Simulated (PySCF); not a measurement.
# HF/3-21G run of AlHSClF (SMILES [F][Al]([SH])[Cl])

What is the vertical singlet–triplet gap of AlHSClF at HF/3-21G? The job is set up through a Python script.

Program for the calculation: PySCF 2.14.0.

5 further runs of the same task are left out: 5 set aside as unsound or not needed.

## (1) The system as given

AlHSClF has 5 atoms, charge 0, and is taken as a singlet. As SMILES, `[F][Al]([SH])[Cl]`. The coordinates come from a PBE0-D4/def2-TZVP relaxation. This is one conformer, not always the lowest.

Bond lengths: F1–Al2 1.637 Å, Al2–S3 2.155 Å, Al2–Cl4 2.076 Å, S3–H5 1.345 Å. Angles: F1–Al2–S3 118.4°, F1–Al2–Cl4 119.2°, S3–Al2–Cl4 122.4°, Al2–S3–H5 91.8°.

## (2) The energy at HF/3-21G

Contents of calc.py:

```python
from pyscf import gto, scf

mol = gto.Mole()
mol.atom = [
    ('F', (-1.074800, -1.532300, 1.120000)),
    ('Al', (-0.434500, -0.368700, 0.162600)),
    ('S', (1.608200, 0.228100, 0.503500)),
    ('Cl', (-1.607500, 0.476200, -1.328000)),
    ('H', (1.558300, 1.123100, -0.499600)),
]
mol.charge = 0
mol.verbose = 3
mol.basis = '3-21g'
mol.max_memory = 1860
mol.spin = 0
mol.build()

hf = scf.RHF(mol)
hf.conv_tol = 1e-10
hf.kernel()
if not hf.converged:
    hf = hf.newton().run(hf.mo_coeff, hf.mo_occ)

e_final = hf.e_tot
print(f'total energy: {e_final:.8f} hartree')
```

The run is started by

```console
OMP_NUM_THREADS=1 python calc.py
```

Log:

```text
converged SCF energy = -1193.12043602118
total energy: -1193.12043602 hartree
```

It took 0.52 s on 1 thread of Intel Xeon 6975P-C (Granite Rapids), shared host; peak memory 0.11 GiB.

## (3) The triplet

Contents of geometry.xyz:

```xyz
5
AlClFHS
F     -1.074800    -1.532300     1.120000
Al    -0.434500    -0.368700     0.162600
S      1.608200     0.228100     0.503500
Cl    -1.607500     0.476200    -1.328000
H      1.558300     1.123100    -0.499600
```

Contents of job.py:

```python
from pyscf import gto, scf

mol = gto.Mole()
mol.atom = 'geometry.xyz'
mol.charge = 0
mol.max_memory = 1860
mol.spin = 2
mol.basis = '3-21g'
mol.verbose = 3
mol.build()

myscf = scf.UHF(mol)
myscf.conv_tol = 1e-10
myscf.kernel()
if not myscf.converged:
    myscf = myscf.newton().run(myscf.mo_coeff, myscf.mo_occ)

energy = myscf.e_tot
print('Final energy', energy)
```

The run is started by

```console
OMP_NUM_THREADS=1 python job.py
```

Log:

```text
WARN: HOMO -0.0151278184231569 >= LUMO -0.344719384027114

WARN: HOMO -0.171513904364401 >= LUMO -0.202124864522451

converged SCF energy = -1192.91154693636  <S^2> = 2.0087309  2S+1 = 3.005815
Final energy -1192.911546936359
```

Wall time 0.66 s (1 thread of Intel Xeon 6975P-C (Granite Rapids), shared host); peak memory 0.11 GiB.

## (4) Summary of results

At HF/3-21G:

| quantity | value |
| --- | --- |
| singlet: total energy | -1193.12044 Eh |
| singlet: dipole moment | 1.13 D |
| singlet: HOMO energy | -11.53 eV |
| singlet: LUMO energy | 1.62 eV |
| singlet: HOMO–LUMO gap | 13.15 eV |
| triplet: total energy | -1192.91155 Eh |
| triplet: dipole moment | 6.09 D |
| triplet: HOMO energy (highest over α and β) | -4.96 eV |
| triplet: LUMO energy (lowest over α and β) | -3.14 eV |
| triplet: ⟨S²⟩ | 2.009 |
| vertical energy of the triplet above the singlet | 5.684 eV |

What this shows: At this shape the triplet lies 5.68 eV (131 kcal/mol) above the singlet. Mulliken charges (singlet) run from -0.52 on F1 to +1.39 on Al2; they depend strongly on the basis.
